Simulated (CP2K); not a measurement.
# CH7BPS− (SMILES CS[BH2-]P): MNDO, part 2 of 2

CP2K 2026.2. Earlier steps stand in the parts before.

**3. The distorted shape, same level**

Contents of molecule.xyz:

```xyz
11

C      0.545838     1.424327     0.423021
S      0.868208     0.566507     1.994041
B      0.148648    -1.168073     1.552971
P      1.172578    -1.985933     0.050831
H      1.121658     0.945927    -0.369319
H     -0.516612     1.363407     0.191631
H      0.847838     2.463297     0.529641
H      0.305008    -1.865613     2.514171
H     -1.001862    -1.030123     1.234281
H      0.109700    -1.061580    -1.658580
H      0.384668    -3.118363    -0.052589
```

Contents of qs.inp:

```
&GLOBAL
   PROJECT qs
   RUN_TYPE ENERGY
   PRINT_LEVEL MEDIUM
&END GLOBAL

&FORCE_EVAL
   METHOD QS
   &DFT
      CHARGE -1
      &QS
         METHOD MNDO
         EPS_DEFAULT 1.0E-10
         &SE
            &COULOMB
               CUTOFF [angstrom] 50
               RC_RANGE [angstrom] 0
            &END COULOMB
            &EXCHANGE
               CUTOFF [angstrom] 50
               RC_RANGE [angstrom] 0
            &END EXCHANGE
         &END SE
      &END QS
      # isolated system
      &POISSON
         PERIODIC NONE
         POISSON_SOLVER ANALYTIC
      &END POISSON
      # self-consistent field
      &SCF
         SCF_GUESS ATOMIC
         EPS_SCF 1.0E-07
         MAX_SCF 150
         ADDED_MOS 8
         &DIAGONALIZATION
            ALGORITHM STANDARD
         &END DIAGONALIZATION
         &MIXING
            METHOD DIRECT_P_MIXING
            ALPHA 0.4
         &END MIXING
      &END SCF
      &PRINT
         &MOMENTS
            PERIODIC F
            REFERENCE COM
            MAX_MOMENT 1
         &END MOMENTS
         &MO ON
            ENERGIES T
            OCCUPATION_NUMBERS T
            NDIGITS 6
            &EACH
               QS_SCF 0
            &END EACH
            ADD_LAST NUMERIC
         &END MO
         &HIRSHFELD OFF
         &END HIRSHFELD
      &END PRINT
   &END DFT
   # atoms, cell and kinds
   &SUBSYS
      # vacuum box
      &CELL
         ABC 14.2 17.6 16.2
         PERIODIC NONE
      &END CELL
      &TOPOLOGY
         COORD_FILE_NAME molecule.xyz
         COORD_FILE_FORMAT XYZ
         &CENTER_COORDINATES
         &END CENTER_COORDINATES
      &END TOPOLOGY
   &END SUBSYS
&END FORCE_EVAL
```

Started as:

```sh
$ OMP_NUM_THREADS=1 cp2k.psmp -i qs.inp > qs.out 2>&1
```

Standard output:

```text
CP2K| version string:                                       CP2K version 2026.2
 CP2K| Input file name                                                    qs.inp

 GLOBAL| Basis set file name                                           BASIS_SET
 GLOBAL| Potential file name                                           POTENTIAL
 GLOBAL| Coordinate file name                                       molecule.xyz
 GLOBAL| Method name                                                        CP2K
 GLOBAL| Project name                                                         qs
 GLOBAL| Run type                                                         ENERGY
 GLOBAL| FFT library                                                       FFTW3
 GLOBAL| Diagonalization library                                       ScaLAPACK
 GLOBAL| Global print level                                               MEDIUM
 GLOBAL| Total number of message passing processes                             1
 GLOBAL| Number of threads for this process                                    1
 GLOBAL| CPU model name                                                  UNKNOWN

 CELL| Volume [angstrom^3]:                                          4048.704000
 CELL| Vector a [angstrom]:      14.200     0.000     0.000   |a| =    14.200000
 CELL| Vector b [angstrom]:       0.000    17.600     0.000   |b| =    17.600000
 CELL| Vector c [angstrom]:       0.000     0.000    16.200   |c| =    16.200000
 CELL| Angle (b,c), alpha [degree]:                                    90.000000
 CELL| Angle (a,c), beta  [degree]:                                    90.000000
 CELL| Angle (a,b), gamma [degree]:                                    90.000000
 CELL| Numerically orthorhombic:                                             YES
 CELL| Periodicity                                                          NONE

 GENERATE|  Preliminary Number of Bonds generated:                             0
 GENERATE|  Achieved consistency in connectivity generation.

                                   2008 - 2015

 SEMIEMPIRICAL|                             Coulomb Integral cutoff/taper values
 SEMIEMPIRICAL| Cutoff [a.u.]                                             94.486
 SEMIEMPIRICAL| Taper  [a.u.]                                             94.486
 SEMIEMPIRICAL| Range  [a.u.]                                              0.000

 SEMIEMPIRICAL|                            Exchange Integral cutoff/taper values
 SEMIEMPIRICAL| Cutoff [a.u.]                                             94.486
 SEMIEMPIRICAL| Taper  [a.u.]                                             94.486
 SEMIEMPIRICAL| Range  [a.u.]                                              0.000

 ATOMIC KIND INFORMATION

  1. Atomic kind: C                                     Number of atoms:       1

     Orbital Basis Set                                             Carbon_STO-6G

       Number of orbital shell sets:                                           2
       Number of orbital shells:                                               2
       Number of primitive Cartesian functions:                               12
       Number of Cartesian basis functions:                                    4
       Number of spherical basis functions:                                    4
       Norm type:                                                              2

     AE Potential information for                                         Carbon
       Gaussian exponent of the core charge distribution:               3.373250
       Electronic configuration (s p d ...):                       2   2   0   0

  2. Atomic kind: S                                     Number of atoms:       1

     Orbital Basis Set                                             Sulfur_STO-6G

       Number of orbital shell sets:                                           2
       Number of orbital shells:                                               2
       Number of primitive Cartesian functions:                               12
       Number of Cartesian basis functions:                                    4
       Number of spherical basis functions:                                    4
       Norm type:                                                              2

     AE Potential information for                                         Sulfur
       Gaussian exponent of the core charge distribution:               1.922338
       Electronic configuration (s p d ...):                       2   4   0   0

  3. Atomic kind: B                                     Number of atoms:       1

     Orbital Basis Set                                              Boron_STO-6G

       Number of orbital shell sets:                                           2
       Number of orbital shells:                                               2
       Number of primitive Cartesian functions:                               12
       Number of Cartesian basis functions:                                    4
       Number of spherical basis functions:                                    4
       Norm type:                                                              2

     AE Potential information for                                          Boron
       Gaussian exponent of the core charge distribution:               2.974420
       Electronic configuration (s p d ...):                       2   1   0   0

  4. Atomic kind: P                                     Number of atoms:       1

     Orbital Basis Set                                         Phosphorus_STO-6G

       Number of orbital shell sets:                                           2
       Number of orbital shells:                                               2
       Number of primitive Cartesian functions:                               12
       Number of Cartesian basis functions:                                    4
       Number of spherical basis functions:                                    4
       Norm type:                                                              2

     AE Potential information for                                     Phosphorus
       Gaussian exponent of the core charge distribution:               1.779993
       Electronic configuration (s p d ...):                       2   3   0   0

  5. Atomic kind: H                                     Number of atoms:       7

     Orbital Basis Set                                           Hydrogen_STO-6G

       Number of orbital shell sets:                                           1
       Number of orbital shells:                                               1
       Number of primitive Cartesian functions:                                6
       Number of Cartesian basis functions:                                    1
       Number of spherical basis functions:                                    1
       Norm type:                                                              2

     AE Potential information for                                       Hydrogen
       Gaussian exponent of the core charge distribution:              12.500000
       Electronic configuration (s p d ...):                       1   0   0   0

 MOLECULE KIND INFORMATION

 All atoms are their own molecule, skipping detailed information

 TOTAL NUMBERS AND MAXIMUM NUMBERS

  Total number of            - Atomic kinds:                                   5
                             - Atoms:                                         11
                             - Shell sets:                                    15
                             - Shells:                                        15
                             - Primitive Cartesian functions:                 90
                             - Cartesian basis functions:                     23
                             - Spherical basis functions:                     23

  Maximum angular momentum of the orbital basis functions:                     1

 MODULE QUICKSTEP: ATOMIC COORDINATES IN ANGSTROM

   Atom Kind Element         X             Y             Z       Z(eff)     Mass
      1    1 C     6      7.560480     10.551860      8.095225   4.0000  12.0107
      2    2 S    16      7.882850      9.694040      9.666245   6.0000  32.0650
      3    3 B     5      7.163290      7.959460      9.225176   3.0000  10.8110
[... 7 lines of this table left out ...]
     11    5 H     1      7.399310      6.009170      7.619616   1.0000   1.0079

 SCF PARAMETERS         Density guess:                                    ATOMIC
                        --------------------------------------------------------
                        max_scf:                                             150
                        max_scf_history:                                       0
                        max_diis:                                              4
                        --------------------------------------------------------
                        eps_scf:                                        1.00E-07
                        eps_scf_history:                                0.00E+00
                        eps_diis:                                       1.00E-01
                        eps_eigval:                                     1.00E-05
                        --------------------------------------------------------
                        level_shift [a.u.]:                             0.000000
                        added MOs                                         8    0
                        --------------------------------------------------------
                        Mixing method:                           DIRECT_P_MIXING
                        --------------------------------------------------------
                        No outer SCF

 PW_GRID| Information for grid number                                          1
 PW_GRID| Cutoff [a.u.]                                                      1.0
 PW_GRID| spherical cutoff:                                                   NO
 PW_GRID|   Bounds   1             -7       7                Points:          15
 PW_GRID|   Bounds   2             -7       7                Points:          15
 PW_GRID|   Bounds   3             -7       7                Points:          15
 PW_GRID| Volume element (a.u.^3)   8.095         Volume (a.u.^3)     27322.0092
 PW_GRID| Grid span                                                    FULLSPACE

 POISSON| Solver                                                        ANALYTIC
 POISSON| Periodicity                                                       NONE

 Extrapolation method: initial_guess

 Number of electrons:                                                         26
 Number of occupied orbitals:                                                 13
 Number of molecular orbitals:                                                21

 Number of orbital functions:                                                 23
 Number of independent orbital functions:                                     23

 SCF WAVEFUNCTION OPTIMIZATION

  Step     Update method      Time    Convergence         Total energy    Change
  ------------------------------------------------------------------------------
     1 P_Mix/Diag. 0.40E+00    0.0     0.81489970       -19.5340886198 -1.95E+01
     2 P_Mix/Diag. 0.40E+00    0.0     0.49424413       -21.3044588104 -1.77E+00
     3 P_Mix/Diag. 0.40E+00    0.0     0.29945285       -22.6299943184 -1.33E+00
     4 P_Mix/Diag. 0.40E+00    0.0     0.18197036       -23.5292414768 -8.99E-01
     5 P_Mix/Diag. 0.40E+00    0.0     0.11812434       -24.1099463024 -5.81E-01
     6 P_Mix/Diag. 0.40E+00    0.0     0.09084377       -24.4751089812 -3.65E-01
     7 DIIS/Diag.  0.79E-02    0.0     0.13565219       -24.7013275036 -2.26E-01
     8 P_Mix/Diag. 0.40E+00    0.0     0.00364542       -25.0578181352 -3.56E-01
     9 DIIS/Diag.  0.21E-03    0.0     0.00292409       -25.0578251192 -6.98E-06
    10 DIIS/Diag.  0.27E-03    0.0     0.00097350       -25.0578415810 -1.65E-05
    11 DIIS/Diag.  0.43E-03    0.0     0.00144347       -25.0578393384  2.24E-06
    12 DIIS/Diag.  0.44E-03    0.0     0.00070312       -25.0578402287 -8.90E-07
    13 DIIS/Diag.  0.56E-03    0.0     0.00279575       -25.0578381704  2.06E-06
    14 DIIS/Diag.  0.13E-04    0.0     0.00005676       -25.0578435185 -5.35E-06
    15 DIIS/Diag.  0.66E-05    0.0     0.00004601       -25.0578435209 -2.33E-09
    16 DIIS/Diag.  0.13E-05    0.0     0.00000858       -25.0578435216 -7.30E-10
    17 DIIS/Diag.  0.39E-06    0.0     0.00000157       -25.0578435216 -3.82E-11
    18 DIIS/Diag.  0.21E-06    0.0     0.00000106       -25.0578435216 -2.59E-12
    19 DIIS/Diag.  0.14E-06    0.0     0.00000047       -25.0578435216 -1.11E-12
    20 DIIS/Diag.  0.11E-06    0.0     0.00000084       -25.0578435216 -1.63E-13
    21 DIIS/Diag.  0.45E-07    0.0     0.00000066       -25.0578435216 -3.77E-13
    22 DIIS/Diag.  0.73E-07    0.0     0.00000027       -25.0578435216  1.35E-13
    23 DIIS/Diag.  0.54E-07    0.0     0.00000014       -25.0578435216 -8.53E-14
    24 DIIS/Diag.  0.41E-07    0.0     0.00000009       -25.0578435216 -2.13E-14

  *** SCF run converged in    24 steps ***

  Core-core repulsion energy [eV]:                           1408.77213701712981
  Core Hamiltonian energy [eV]:                             -1058.75749837454555
  Two-electron integral energy [eV]:                        -2063.74647465461703
  Electronic energy [eV]:                                   -2090.63073570185406

  Total energy [eV]:                                         -681.85859868472426

  Atomic reference energy [eV]:                               682.39973371699909
  Heat of formation [kcal/mol]:                                12.47887128398856

 MO| EIGENVALUES AND OCCUPATION NUMBERS
 MO|
 MO|  Index      Eigenvalue [a.u.]        Eigenvalue [eV]             Occupation
 MO|      1              -0.985571             -26.818763               2.000000
 MO|      2              -0.652481             -17.754916               2.000000
 MO|      3              -0.543609             -14.792354               2.000000
[... 17 lines of this table left out ...]
 MO|     21               0.352514               9.592381               0.000000
 MO| Sum:                                                              26.000000
 MO| E(Fermi):           -0.151268 a.u.         -4.116214 eV
 MO| Band gap:            0.278387 a.u.          7.575283 eV

 POPULATION ANALYSIS

  # Atom   Element   Kind        Atomic population                    Net charge
       1      C         1                 4.008192                     -0.008192
       2      S         2                 6.171003                     -0.171003
       3      B         3                 3.312179                     -0.312179
[... 7 lines of this table left out ...]
      11      H         5                 1.116270                     -0.116270
 # Total charge                          26.000000                     -1.000000

 SE_DIPOLE| Dipole type                                             non-periodic
 SE_DIPOLE| Moment [a.u.]          -0.27590536      -0.65070153       0.28069478
 SE_DIPOLE| Moment [Debye]         -0.70128142      -1.65391817       0.71345491
 SE_DIPOLE| Derivative [a.u.]       0.00000000       0.00000000       0.00000000

 ENERGY| Total FORCE_EVAL ( QS ) energy [hartree]            -25.057843521634702

 MEMORY| Estimated peak process memory [MiB]                                 138

 -------------------------------------------------------------------------------
 ----                             MULTIGRID INFO                            ----
 -------------------------------------------------------------------------------
 total grid count     :          2970              cutoff [a.u.]            1.00

 -------------------------------------------------------------------------------
 -                                                                             -
 -                                T I M I N G                                  -
 -                                                                             -
 -------------------------------------------------------------------------------
 SUBROUTINE                       CALLS  ASD         SELF TIME        TOTAL TIME
                                MAXIMUM       AVERAGE  MAXIMUM  AVERAGE  MAXIMUM
 CP2K                                 1  1.0    0.004    0.004    0.071    0.071
 qs_energies                          1  2.0    0.000    0.000    0.057    0.057
 scf_env_do_scf                       1  3.0    0.000    0.000    0.055    0.055
 scf_env_do_scf_inner_loop           24  4.0    0.002    0.002    0.055    0.055
 qs_scf_new_mos                      24  5.0    0.000    0.000    0.037    0.037
 calculate_dm_sparse                 24  6.0    0.000    0.000    0.022    0.022
 cp_dbcsr_plus_fm_fm_t               24  7.0    0.000    0.000    0.022    0.022
 dbcsr_multiply_generic              24  8.0    0.001    0.001    0.017    0.017
 qs_ks_update_qs_env                 24  5.0    0.000    0.000    0.013    0.013
 rebuild_ks_matrix                   24  6.0    0.000    0.000    0.012    0.012
 build_se_fock_matrix                24  7.0    0.000    0.000    0.012    0.012
 make_m2s                            48  9.0    0.001    0.001    0.008    0.008
 build_fock_matrix_coulomb           24  8.0    0.003    0.003    0.008    0.008
 qs_init_subsys                       1  2.0    0.001    0.001    0.006    0.006
 dbcsr_complete_redistribute         72  8.3    0.003    0.003    0.006    0.006
 -------------------------------------------------------------------------------

 -------------------------------------------------------------------------------
```

Wall time 0.51 s (1 thread of Arm Neoverse N1, shared host); peak memory 0.14 GiB.

**4. Summary of results**

What follows sums up all 2 parts.

Level: MNDO.

```
                                                          quantity           value
                                         first shape: total energy    -25.18253 Eh
                                          first shape: HOMO energy        -4.00 eV
                                          first shape: LUMO energy         6.63 eV
                                        first shape: HOMO–LUMO gap        10.63 eV
                                    first shape: heat of formation  -65.8 kcal/mol
                                     distorted shape: total energy    -25.05784 Eh
                                      distorted shape: HOMO energy        -4.12 eV
                                      distorted shape: LUMO energy         3.46 eV
                                    distorted shape: HOMO–LUMO gap         7.58 eV
                                distorted shape: heat of formation   12.5 kcal/mol
energy change with the P4–H10 bond stretched from 1.384 to 2.215 Å        3.393 eV
```

With the P4–H10 bond stretched from 1.384 to 2.215 Å the energy rises by 3.39 eV (327 kJ/mol). The first shape isn't relaxed at this level, so the change isn't measured from a minimum.
